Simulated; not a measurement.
# Mo5Ru: a trial structure relaxed, part 3 of 3

Aim: relax a trial structure of Mo5Ru and see where it ends.

DFT PBE, scalar-relativistic, plane waves, PAW. Earlier steps stand in the parts before.

## Step 5: Full relaxation

The end of the coarse run is made exact in the group found at a tolerance of 0.06 Å and reduced to its primitive cell.

File input.yaml:

```yaml
crystal:
  lattice:
    - [2.7575804527, 0.0, 0.0]
    - [-1.3787902264, 2.388134725, 0.0]
    - [0.0, 0.0, 14.3045562634]
  atoms:
    - { symbol: Mo, position: [0.3333333333, 0.6666666667, 0.8434962994] }
    - { symbol: Mo, position: [0.6666666667, 0.3333333333, 0.6708905834] }
    - { symbol: Mo, position: [0.0, 0.0, 0.5] }
    - { symbol: Mo, position: [0.3333333333, 0.6666666667, 0.3291094166] }
    - { symbol: Mo, position: [0.6666666667, 0.3333333333, 0.1565037006] }
    - { symbol: Ru, position: [0.0, 0.0, 0.0] }
basis:
  ecutwfc: 420
kpoints:
  mp_grid: { grid: [18, 18, 4] }
hamiltonian:
  xc: pbe
scf:
  occupations: { method: gaussian, width: 0.1 }
output:
  forces: true
  stress: true
  eigenvalues: true
  write_density: true
  write_potential: true
  elf: true
  volumetric_format: npy
relax:
  adjacent_minimum: "off"
  f_tol: 0.01
  max_steps: 80
  cell: { stress_tol: 0.05 }
```

Launch:

```
dft run input.yaml --threads 1 --pin off --max-ram 2560MiB --backend cpu --events-out ev --progress --plain --runs-dir out
```

The program printed:

```text
Warning: RAYON_NUM_THREADS=1 ignored (pool sized by the plan → 1); use --threads N
Engine: dft, x86_64-unknown-linux-gnu
Pseudopotentials: kind: paw
Pseudopotential: Mo, paw, valence charge 14, recommended cutoff 420 eV (normal), Mo.paw
Pseudopotential: Ru, paw, valence charge 16, recommended cutoff 420 eV (normal), Ru.paw
Functional definition: PBE
  parameter kappa = 0.804
  parameter beta = 0.06672455060314922
  exchange = pbe_x(kappa = kappa, mu = beta*pi^2/3)
  correlation = pbe_c(beta = beta)
Crystal: 6 atoms, lattice volume = 94.202 Å³
Basis set: ecut = 420 eV, 1829 PW (Γ), exchange–correlation on 40×40×192 points (8 copies of the dense FFT grid, shifted against one another)
Bands: 52, of which v1, the nominal top of the filled ones, is band 43 counted from 1 (42 counted from 0)
Symmetry: 12 space group operations
Space group: P-3m1 (ITA 164), of the structure as read, at distance tolerance 4.6e-5 Å
k-points: 138 of 1296
Non-local potential: Mo, projectors of the file, l = 0: 3, l = 1: 2, l = 2: 2, l = 3: 1
Non-local potential: Ru, projectors of the file, l = 0: 3, l = 1: 2, l = 2: 2, l = 3: 1
PAW form: soft (Blöchl's): semilocal exchange-correlation on the pseudo side does not see the compensation charge
PAW one-centre angular grid: Mo, 590 points (default); XC on 64 Gauss nodes
PAW one-centre angular grid: Ru, 590 points (default); XC on 64 Gauss nodes
Initial density: superposition of atomic densities (neutral atoms: chi_scale 0, normalization atom), corrected by the library's trained network
Initial wavefunctions: pseudopotential atomic-orbital guess
Functional: x = pbe(κ = 0.804, μ = 0.2195149727645171), c = pbe(β = 0.06672455060314922)
SCF iter   1: F=—  HF=-30657.021171 eV  |F-HF|=—  |Δ(HF+E_count)|=         —  Δρ=1.74e-2  dr2=5.88e0  ethr=1.77e-3  ⟨swp⟩=4.6  Hψ=22444  notcnv=0
preconditioner: auto → Kerker (q_TF=auto, 2.687 Å⁻¹)  [metal: Δε(μ)=0.001 eV  Ē_g=4.049 eV  σ=0.100 eV  W_gap=0.00  n_scr=30 (ndim 8)  ℏωp=23.6 eV  f_vac=0.000  D(μ)=6.73/eV (n_scr^D=82)]
SCF iter   2: F=—  HF=-30656.958135 eV  |F-HF|=—  |Δ(HF+E_count)|=   6.30e-2  Δρ=9.23e-3  dr2=2.03e0  ethr=1.77e-3  ⟨swp⟩=1.0  Hψ=8280  notcnv=0
SCF iter   3: F=—  HF=-30656.922965 eV  |F-HF|=—  |Δ(HF+E_count)|=   3.52e-2  Δρ=1.32e-3  dr2=2.64e-2  ethr=1.77e-3  ⟨swp⟩=1.0  Hψ=6868  notcnv=0  defer=3
SCF iter   4: F=—  HF=-30656.922073 eV  |F-HF|=—  |Δ(HF+E_count)|=   8.92e-4  Δρ=2.92e-4  dr2=1.52e-4  ethr=3.07e-5  ⟨swp⟩=1.0  Hψ=6920  notcnv=0  defer=3
SCF iter   5: F=—  HF=-30656.922079 eV  |F-HF|=—  |Δ(HF+E_count)|=   6.00e-6  Δρ=7.59e-5  dr2=2.04e-5  ethr=1.76e-7  ⟨swp⟩=2.0  Hψ=9918  notcnv=0  defer=3
SCF iter   6: F=—  HF=-30656.922089 eV  |F-HF|=—  |Δ(HF+E_count)|=   1.04e-5  Δρ=2.65e-5  dr2=1.02e-6  ethr=2.37e-8  ⟨swp⟩=1.4  Hψ=7489  notcnv=0  defer=150
SCF iter   7: F=-30656.922089 eV  HF=-30656.922089 eV  |F-HF|=4.83e-8  |Δ(HF+E_count)|=   1.04e-7  Δρ=5.43e-6  dr2=6.24e-8  ethr=1.16e-10  ⟨swp⟩=11.6  Hψ=46654  notcnv=0
SCF 1 converged in 7 iterations: F = -30656.922089 eV  dr2 = 6.24e-8
relax step   1: F+E_penalty+E_count = -30656.92208905 eV  Δ(F+E_penalty+E_count) = +0.000e0 eV  max|allowed force component| = 2.770e-2 eV/Å  Δτ_max = 0.0000 Å  P = -0.082 GPa  Ω = 94.202 Å³  (7 SCF iters, dr2 threshold 1.00e-7 eV, accepted)
Crystal: 6 atoms, lattice volume = 93.521 Å³
Basis set: ecut = 420 eV, 1835 PW (Γ), exchange–correlation on 40×40×192 points (8 copies of the dense FFT grid, shifted against one another)
Initial density: handed on by an earlier stage of this run
Initial wavefunctions: those handed on with the density
iter 1 solved again at ethr=3.39e-4 eV; its pass at ethr=3.10e-3 eV (dr2=2.91e-1 eV) is discarded
SCF iter   1: F=—  HF=-30656.930206 eV  |F-HF|=—  |Δ(HF+E_count)|=         —  Δρ=6.05e-3  dr2=2.91e-1  ethr=3.39e-4  ⟨swp⟩=1.1  Hψ=34916  notcnv=0
preconditioner: auto → Kerker (q_TF=auto, 2.690 Å⁻¹)  [metal: Δε(μ)=0.002 eV  Ē_g=4.088 eV  σ=0.100 eV  W_gap=0.01  n_scr=30 (ndim 8)  ℏωp=23.7 eV  f_vac=0.000  D(μ)=7.05/eV (n_scr^D=82)]
SCF iter   2: F=—  HF=-30656.924857 eV  |F-HF|=—  |Δ(HF+E_count)|=   5.35e-3  Δρ=3.09e-3  dr2=9.14e-2  ethr=3.39e-4  ⟨swp⟩=1.0  Hψ=7176  notcnv=0
SCF iter   3: F=—  HF=-30656.922357 eV  |F-HF|=—  |Δ(HF+E_count)|=   2.50e-3  Δρ=4.43e-4  dr2=6.57e-4  ethr=1.06e-4  ⟨swp⟩=1.0  Hψ=7176  notcnv=0
SCF iter   4: F=—  HF=-30656.922308 eV  |F-HF|=—  |Δ(HF+E_count)|=   4.97e-5  Δρ=1.18e-4  dr2=8.85e-5  ethr=7.64e-7  ⟨swp⟩=2.1  Hψ=11887  notcnv=0
SCF iter   5: F=—  HF=-30656.922320 eV  |F-HF|=—  |Δ(HF+E_count)|=   1.21e-5  Δρ=4.78e-5  dr2=5.15e-6  ethr=1.03e-7  ⟨swp⟩=1.1  Hψ=7185  notcnv=0
SCF iter   6: F=-30656.922320 eV  HF=-30656.922320 eV  |F-HF|=8.27e-8  |Δ(HF+E_count)|=   2.05e-7  Δρ=8.27e-6  dr2=1.13e-7  ethr=6.98e-10  ⟨swp⟩=12.9  Hψ=49613  notcnv=0
the search or the solves at the SCF's close seem to have found levels that the self-consistency loop had missed (the run counts 4). By its estimate they hold under 1e-12 electrons; where the run keeps them, the occupations were computed again with them
SCF 2 converged in 6 iterations: F = -30656.922320 eV  dr2 = 1.13e-7
  Residual-converged pass: ⟨swp⟩=1.0  Hψ=7729  notcnv=0  max |occ|·‖R‖ = 7.0e-9 eV (tolerance 1.0e-8 eV)  dr2=1.13e-7  dr2_onsite=2.16e-9  max |Δocc| = 4.1e-10
relax step   2: F+E_penalty+E_count = -30656.92231955 eV  Δ(F+E_penalty+E_count) = -2.305e-4 eV  max|allowed force component| = 1.637e-1 eV/Å  Δτ_max = 0.0189 Å  P = +1.256 GPa  Ω = 93.521 Å³  energy of the carried Pulay correction = +1.986e-4 eV  (6 SCF iters, dr2 threshold 6.00e-7 eV, accepted)
Crystal: 6 atoms, lattice volume = 94.168 Å³
iter 1 solved again at ethr=1.05e-4 eV; its pass at ethr=3.10e-3 eV (dr2=9.00e-2 eV) is discarded
SCF iter   1: F=—  HF=-30656.932820 eV  |F-HF|=—  |Δ(HF+E_count)|=         —  Δρ=3.83e-3  dr2=9.07e-2  ethr=1.05e-4  ⟨swp⟩=1.0  Hψ=27634  notcnv=0
preconditioner: auto → Kerker (q_TF=auto, 2.687 Å⁻¹)  [metal: Δε(μ)=0.004 eV  Ē_g=4.069 eV  σ=0.100 eV  W_gap=0.02  n_scr=30 (ndim 8)  ℏωp=23.6 eV  f_vac=0.000  D(μ)=7.50/eV (n_scr^D=94)]
SCF iter   2: F=—  HF=-30656.931145 eV  |F-HF|=—  |Δ(HF+E_count)|=   1.68e-3  Δρ=1.90e-3  dr2=2.71e-2  ethr=1.05e-4  ⟨swp⟩=1.0  Hψ=7176  notcnv=0
SCF iter   3: F=—  HF=-30656.930258 eV  |F-HF|=—  |Δ(HF+E_count)|=   8.87e-4  Δρ=2.71e-4  dr2=6.63e-4  ethr=3.15e-5  ⟨swp⟩=1.0  Hψ=7176  notcnv=0
SCF iter   4: F=—  HF=-30656.930224 eV  |F-HF|=—  |Δ(HF+E_count)|=   3.35e-5  Δρ=6.49e-5  dr2=2.08e-5  ethr=7.71e-7  ⟨swp⟩=1.5  Hψ=7670  notcnv=0
SCF iter   5: F=—  HF=-30656.930249 eV  |F-HF|=—  |Δ(HF+E_count)|=   2.51e-5  Δρ=2.15e-5  dr2=5.93e-7  ethr=2.42e-8  ⟨swp⟩=1.9  Hψ=11267  notcnv=0
SCF iter   6: F=-30656.930249 eV  HF=-30656.930249 eV  |F-HF|=3.09e-8  |Δ(HF+E_count)|=   4.75e-8  Δρ=4.42e-6  dr2=4.00e-8  ethr=6.89e-10  ⟨swp⟩=9.6  Hψ=47116  notcnv=0
SCF 3 converged in 6 iterations: F = -30656.930249 eV  dr2 = 4.00e-8
relax step   3: F+E_penalty+E_count = -30656.93024910 eV  Δ(F+E_penalty+E_count) = -7.930e-3 eV  max|allowed force component| = 2.317e-2 eV/Å  Δτ_max = 0.0134 Å  P = -0.286 GPa  Ω = 94.168 Å³  energy of the carried Pulay correction = +1.002e-5 eV  (6 SCF iters, dr2 threshold 6.00e-7 eV, accepted)
Crystal: 6 atoms, lattice volume = 94.059 Å³
iter 1 solved again at ethr=6.21e-7 eV; its pass at ethr=3.10e-3 eV (dr2=5.34e-4 eV) is discarded
SCF iter   1: F=—  HF=-30656.930478 eV  |F-HF|=—  |Δ(HF+E_count)|=         —  Δρ=3.89e-4  dr2=5.34e-4  ethr=6.21e-7  ⟨swp⟩=2.5  Hψ=29155  notcnv=0
preconditioner: auto → Kerker (q_TF=auto, 2.688 Å⁻¹)  [metal: Δε(μ)=0.002 eV  Ē_g=4.070 eV  σ=0.100 eV  W_gap=0.01  n_scr=30 (ndim 8)  ℏωp=23.6 eV  f_vac=0.000  D(μ)=7.32/eV (n_scr^D=94)]
SCF iter   2: F=—  HF=-30656.930462 eV  |F-HF|=—  |Δ(HF+E_count)|=   1.60e-5  Δρ=1.86e-4  dr2=1.40e-4  ethr=6.21e-7  ⟨swp⟩=1.0  Hψ=7176  notcnv=0
SCF iter   3: F=—  HF=-30656.930469 eV  |F-HF|=—  |Δ(HF+E_count)|=   7.33e-6  Δρ=2.79e-5  dr2=3.39e-6  ethr=1.62e-7  ⟨swp⟩=1.4  Hψ=7265  notcnv=0
iter 4 did not close the SCF: its close was put off for the readings that it lacked (scf_convergence_deferred on its scf_iter line)
SCF iter   4: F=-30656.930468 eV  HF=-30656.930469 eV  |F-HF|=1.62e-7  |Δ(HF+E_count)|=   4.37e-7  Δρ=6.40e-6  dr2=1.83e-7  ethr=3.94e-9  ⟨swp⟩=1.3  Hψ=7386  notcnv=0
iter 5 did not close the SCF: its close was put off for the readings that it lacked (scf_convergence_deferred on its scf_iter line)
SCF iter   5: F=-30656.930469 eV  HF=-30656.930469 eV  |F-HF|=4.42e-9  |Δ(HF+E_count)|=   2.25e-8  Δρ=1.94e-6  dr2=5.80e-9  ethr=2.12e-10  ⟨swp⟩=2.2  Hψ=11671  notcnv=0
SCF iter   6: F=-30656.930469 eV  HF=-30656.930469 eV  |F-HF|=4.37e-11  |Δ(HF+E_count)|=  6.77e-10  Δρ=4.19e-7  dr2=1.42e-10  ethr=6.75e-12  ⟨swp⟩=5.8  Hψ=38425  notcnv=0
SCF 4 converged in 6 iterations: F = -30656.930469 eV  dr2 = 1.42e-10
relax step   4: F+E_penalty+E_count = -30656.93046860 eV  Δ(F+E_penalty+E_count) = -2.195e-4 eV  max|allowed force component| = 2.284e-3 eV/Å  Δτ_max = 0.0012 Å  P = +0.007 GPa  Ω = 94.059 Å³  energy of the carried Pulay correction = +4.166e-5 eV  (6 SCF iters, dr2 threshold 3.35e-7 eV, accepted)
Initial wavefunctions: pseudopotential atomic-orbital guess (no wavefunctions were taken with the density)
iter 1 solved again at ethr=6.05e-8 eV; its pass at ethr=3.10e-3 eV (dr2=5.20e-5 eV) is discarded
SCF iter   1: F=—  HF=-30656.930373 eV  |F-HF|=—  |Δ(HF+E_count)|=         —  Δρ=1.16e-4  dr2=3.35e-7  ethr=6.05e-8  ⟨swp⟩=3.0  Hψ=42474  notcnv=0
preconditioner: auto → Kerker (q_TF=auto, 2.688 Å⁻¹)  [metal: Δε(μ)=0.003 eV  Ē_g=4.070 eV  σ=0.100 eV  W_gap=0.02  n_scr=30 (ndim 8)  ℏωp=23.6 eV  f_vac=0.000  D(μ)=7.33/eV (n_scr^D=94)]
SCF iter   2: F=—  HF=-30656.930411 eV  |F-HF|=—  |Δ(HF+E_count)|=   3.79e-5  Δρ=5.86e-5  dr2=8.46e-8  ethr=3.90e-10  ⟨swp⟩=2.0  Hψ=8287  notcnv=0
SCF iter   3: F=—  HF=-30656.930417 eV  |F-HF|=—  |Δ(HF+E_count)|=   5.75e-6  Δρ=1.46e-6  dr2=5.34e-10  ethr=9.83e-11  ⟨swp⟩=1.9  Hψ=9561  notcnv=0
iter 4 did not close the SCF: its close was put off for the readings that it lacked (scf_convergence_deferred on its scf_iter line)
SCF iter   4: F=-30656.930417 eV  HF=-30656.930417 eV  |F-HF|=3.64e-12  |Δ(HF+E_count)|=   2.41e-9  Δρ=1.94e-7  dr2=1.45e-11  ethr=1.00e-12  ⟨swp⟩=2.2  Hψ=12253  notcnv=0
iter 5 did not close the SCF: its close was put off for the readings that it lacked (scf_convergence_deferred on its scf_iter line)
SCF iter   5: F=-30656.930417 eV  HF=-30656.930417 eV  |F-HF|=3.64e-12  |Δ(HF+E_count)|=  7.28e-12  Δρ=4.03e-8  dr2=1.06e-12  ethr=1.00e-12  ⟨swp⟩=1.0  Hψ=7176  notcnv=0
iter 6 did not close the SCF: its close was put off for the readings that it lacked (scf_convergence_deferred on its scf_iter line)
SCF iter   6: F=-30656.930417 eV  HF=-30656.930417 eV  |F-HF|=3.64e-12  |Δ(HF+E_count)|=  3.64e-12  Δρ=7.27e-9  dr2=9.94e-14  ethr=1.00e-12  ⟨swp⟩=1.0  Hψ=7176  notcnv=0
iter 7 did not close the SCF: its close was put off for the readings that it lacked (scf_convergence_deferred on its scf_iter line)
SCF iter   7: F=-30656.930417 eV  HF=-30656.930417 eV  |F-HF|=0.00e0  |Δ(HF+E_count)|=  3.64e-12  Δρ=2.16e-9  dr2=1.48e-14  ethr=1.00e-12  ⟨swp⟩=1.0  Hψ=7176  notcnv=0
SCF iter   8: F=-30656.930417 eV  HF=-30656.930417 eV  |F-HF|=3.64e-12  |Δ(HF+E_count)|=  3.64e-12  Δρ=5.43e-10  dr2=3.65e-16  ethr=1.00e-12  ⟨swp⟩=2.0  Hψ=20657  notcnv=0
SCF 5 converged in 8 iterations: F = -30656.930417 eV  dr2 = 3.65e-16
relax step   5: F+E_penalty+E_count = -30656.93041701 eV  Δ(F+E_penalty+E_count) = +5.158e-5 eV  max|allowed force component| = 2.272e-3 eV/Å  Δτ_max = 0.0000 Å  P = +0.007 GPa  Ω = 94.059 Å³  stress off target by 1.25e-2 GPa  SCF on the basis re-selected at this cell (its energy is not comparable with the rows above)  (8 SCF iters)
basis re-selected at this cell: Δ(F+E_penalty+E_count) = +5.158e-5 eV, ΔP = -0.000 GPa vs the last step (what re-selecting the basis moved, of the pressure what is left beyond the Pulay correction that the steps carried, after the strain that the cell walked since its last selection, with what the two solves' SCF thresholds leave and, on support functions, any second-order correction that the steps lacked; it is no measure of the basis error at this ecutwfc). This SCF's stress stands 1.25e-2 GPa from its target on what of the cell is left free (relax.cell.stress_tol is 5.00e-2 GPa) and its largest allowed force component is 2.27e-3 eV/Å (relax.f_tol is 1.00e-2 eV/Å): within both
SCF converged after 8 iterations
Free energy (F): -30656.930417 eV
Harris-Foulkes:  -30656.930417 eV  (|F-HF|=3.64e-12)
Internal energy: -30656.893769 eV  (E = F + TS)
E sigma→0 (E₀):  -30656.912093 eV
Entropy (-TS):   -0.036648 eV (-6.108 meV/atom)
Fermi energy:    20.565317 eV
--- Per-component energies (eV) ---
  E_band       = -378.523910
  E_kinetic    = 2717.994286
  E_local      = -5728.745839  (includes V_loc(G=0)·N_el)
  E_nonlocal   = 1058.583752
  E_hartree    = 1949.250459
  E_xc         = -1106.917246
  E_vxc        = -1382.830920  (∫ρ·V_xc dr)
  E_paw        = -19467.430416  (= ΣΔE_a)
  E_vpaw       = -942.026146  (= ΣTr[D̂ρ^β])
  E_aug_tail   = 0.000040  (compensation charges beyond the density's cutoff)
  E_ewald      = -10079.628805
  E_smearing   = -0.036648  (= −TS)
  E_closure    = 0.000000  (closes the sum)
  Σ components = -30656.930417   (vs F -30656.930417, Δ=0.00e0)
--- Forces (eV/Å), atoms counted from 1 ---
  atom   1  Mo     0.00000000     0.00000000    -0.00001507
  atom   2  Mo    -0.00000000    -0.00000000     0.00227205
  atom   3  Mo     0.00000000    -0.00000000     0.00000000
  atom   4  Mo     0.00000000     0.00000000    -0.00227205
  atom   5  Mo    -0.00000000    -0.00000000     0.00001507
  atom   6  Ru    -0.00000000    -0.00000000     0.00000000
  max |Σ_I F_I| component: 2.89e-18 eV/Å
--- Stress (GPa, compression-positive) ---
        0.012542       0.000000      -0.000000
        0.000000       0.012542       0.000000
       -0.000000       0.000000      -0.005579
  P = ⅓ Tr σ = 0.0065 GPa (0.065 kbar)
--- Band table (eV; the first three rows and the last of 138) ---
  k-point 0: bands = ["-52.1369", "-40.3157", "-40.3146", "-40.2242", "-40.1837", "-40.1058", "-22.1251", "-21.8223", "-21.8223", "-14.7762", "-14.6409", "-14.3603", "-14.1093", "-13.8327", "-13.7026", "-13.7026", "-13.7023", "-13.7023", "-13.6111", "-13.6111", "-13.5854", "-13.5854", "-13.5243", "-13.5243", "13.5430", "14.4965", "14.6623", "15.3906", "15.8258", "15.8930", "18.4340", "18.4340", "18.5836", "18.6504", "19.0263", "19.3088", "19.3088", "19.3865", "19.7240", "19.8941", "19.8941", "19.9373", "19.9373", "20.1547", "20.1547", "20.1706", "20.1706", "21.1117", "21.1117", "21.5518", "22.4460", "22.4460"]
  k-point 1: bands = ["-52.1369", "-40.3165", "-40.3138", "-40.2243", "-40.1836", "-40.1058", "-22.1251", "-21.8223", "-21.8223", "-14.7808", "-14.6302", "-14.3722", "-14.1017", "-13.8345", "-13.7030", "-13.7030", "-13.7019", "-13.7019", "-13.6111", "-13.6111", "-13.5854", "-13.5854", "-13.5243", "-13.5243", "13.5953", "14.2041", "14.9817", "15.3954", "15.7425", "15.9047", "18.4341", "18.4341", "18.5417", "18.7437", "18.9927", "19.0322", "19.3110", "19.3110", "19.8467", "19.8467", "20.0031", "20.0031", "20.1376", "20.1376", "20.1635", "20.1635", "20.2058", "21.1189", "21.1189", "21.3815", "22.4481", "22.4481"]
  k-point 2: bands = ["-52.1369", "-40.3169", "-40.3133", "-40.2244", "-40.1835", "-40.1058", "-22.1251", "-21.8223", "-21.8223", "-14.7849", "-14.6193", "-14.3843", "-14.0944", "-13.8365", "-13.7033", "-13.7033", "-13.7017", "-13.7017", "-13.6111", "-13.6111", "-13.5853", "-13.5853", "-13.5243", "-13.5243", "13.6767", "14.0149", "15.2017", "15.4174", "15.6174", "15.9084", "18.4342", "18.4342", "18.5462", "18.7833", "18.8845", "18.9244", "19.3133", "19.3133", "19.8225", "19.8225", "20.0625", "20.0625", "20.1082", "20.1082", "20.1520", "20.1520", "20.6661", "21.0682", "21.1262", "21.1262", "22.4482", "22.4482"]
  k-point 137: bands = ["-52.0467", "-40.0852", "-40.0852", "-39.9809", "-39.9809", "-39.9333", "-22.2400", "-22.2400", "-22.0197", "-14.5949", "-14.5908", "-14.5908", "-14.5642", "-14.5305", "-14.5305", "-14.4713", "-14.4036", "-14.4036", "-14.4000", "-14.1460", "-14.1460", "-14.0086", "-14.0086", "-13.9600", "16.6158", "16.6158", "16.8321", "17.2020", "17.2020", "17.3536", "17.5808", "17.5808", "17.8868", "18.1811", "18.1811", "18.2345", "19.0129", "19.0129", "19.2574", "19.3593", "19.3593", "19.3909", "20.9870", "20.9870", "21.2859", "21.3028", "21.3977", "21.3977", "22.5668", "23.5153", "23.5153", "23.7093"]
--- Relaxed structure (4 steps of the walk, 4 accepted, 1 SCFs on fresh bases) ---
  F+E_penalty+E_count = -30656.93041701 eV   max|allowed force component| = 2.272e-3 eV/Å   (the final SCF, on the basis selected at the relaxed cell)
  cell:  # Å, volume = 94.0589 Å³
    - [2.768875403097188, 2.8985757857898254e-11, 1.5562771666777054e-33]
    - [-1.3844377015736964, 2.39791643898155, 2.3481821522181814e-32]
    - [8.07296638118976e-33, 1.4531339486141569e-31, 14.166496599487331]
  atoms:
    - { symbol: Mo, position: [0.33333333333333326, 0.6666666666666665, 0.8430314079105865] }
    - { symbol: Mo, position: [0.6666666666666665, 0.33333333333333326, 0.6706962246082885] }
    - { symbol: Mo, position: [-1.2413840210761409e-34, -1.1186802168930485e-34, 0.4999999999999999] }
    - { symbol: Mo, position: [0.33333333333333326, 0.6666666666666665, 0.32930377539171146] }
    - { symbol: Mo, position: [0.6666666666666665, 0.33333333333333326, 0.1569685920894132] }
    - { symbol: Ru, position: [1.8476222094734435e-34, 3.073220370582171e-34, 6.588873714519077e-83] }
```

Run time: 4.7 min. Hardware: 1 thread of AMD EPYC (Zen 3), shared host; peak memory 0.75 GiB.

The steps of the relaxation:

| step | energy from step 1 (eV/cell) | largest force component (eV/Å) | pressure (GPa) | volume (Å³) |
| --- | --- | --- | --- | --- |
| 1 | 0.0000 | 0.0277 | -0.08 | 94.20 |
| 2 | -0.0002 | 0.1637 | 1.26 | 93.52 |
| 3 | -0.0082 | 0.0232 | -0.29 | 94.17 |
| 4 | -0.0084 | 0.0023 | 0.01 | 94.06 |
| 5 | -0.0083 | 0.0023 | 0.01 | 94.06 |

Step 1 is the start. Step 5 repeats the geometry before it on a plane-wave basis chosen anew for that cell, so its energy need not be comparable with the rows above.

|  | before | after | change |
| --- | --- | --- | --- |
| a (Å) | 2.758 | 2.769 | +0.4 % |
| b (Å) | 2.758 | 2.769 | +0.4 % |
| c (Å) | 14.305 | 14.166 | -1.0 % |
| volume (Å³/atom) | 15.70 | 15.68 | -0.2 % |
| shortest distance (Å) | 2.747 | 2.739 | -0.3 % |
| space group (0.01 Å) | P-3m1 | P-3m1 | same |

The run keeps the 12 symmetry operations of the start, so it could not have lowered the symmetry.

Density in a lattice plane of the grid's cell (edges 2.77 and 14.17 Å, at 0.000 of the third edge), which holds Mo and Ru.

Ten even steps from '0' (0.18 e/Å³) to '9' (10.10 e/Å³):
```
210001
000000
000100
000000
000000
000000
000100
000000
210001
650005
210001
000000
000100
000000
000000
000000
000100
000000
210001
960006
```
Columns run along the first of these edges and rows up along the second, over one cell in 6 and 20 even steps from the bottom left corner. Atoms in the plane (fractional): Mo at (1.00, 0.50), Ru at (0.00, 0.00).

ELF in the same plane.

Ten even steps from ' ' (0.14) to '@' (0.71):
```
##++::--::++
==--..  ..--
==::--**--::
==::  ::  ::
==--::::::--
==::..==..::
++::::++::::
==--::..::--
@@++  --  ++
::@@==::==@@
@@++  --  ++
==--::..::--
++::::++::::
==::..==..::
==--::::::--
==::  ::  ::
==::--**--::
==--..  ..--
##++::--::++
  %%------%%
```
Columns run along the first of these edges and rows up along the second, over one cell in 6 and 20 even steps from the bottom left corner. Atoms in the plane (fractional): Mo at (1.00, 0.50), Ru at (0.00, 0.00).

Both are smooth fields of the valence electrons: close to the nuclei they are not physical.

Maxima of ELF outside the ion cores: 0.50 between the atoms, 1.7 Å from Mo.

## Step 6: Outcome

What follows sums up all 3 parts. Changes of volume or cell count from the first structure of part 1.

| quantity | value |
| --- | --- |
| symmetry at the end (tolerance 0.05 Å) | space group P-3m1 (No. 164) |
| conventional cell | a = 2.769 Å, b = 2.769 Å, c = 14.166 Å, α = 90.00°, β = 90.00°, γ = 120.00° |
| volume | 15.68 Å³/atom |
| energy over the elements | +0.32 eV/atom |
| gap on the mesh | none (metal) |

The space group P-3m1 (No. 164) is kept, and the volume per atom shrinks by 9.0 % from the first guess. The formation energy is positive, so the separate elements lie lower. No finished test with a distortion of lower symmetry is shown, so the end may be a saddle point. Other magnetic orders were not searched.
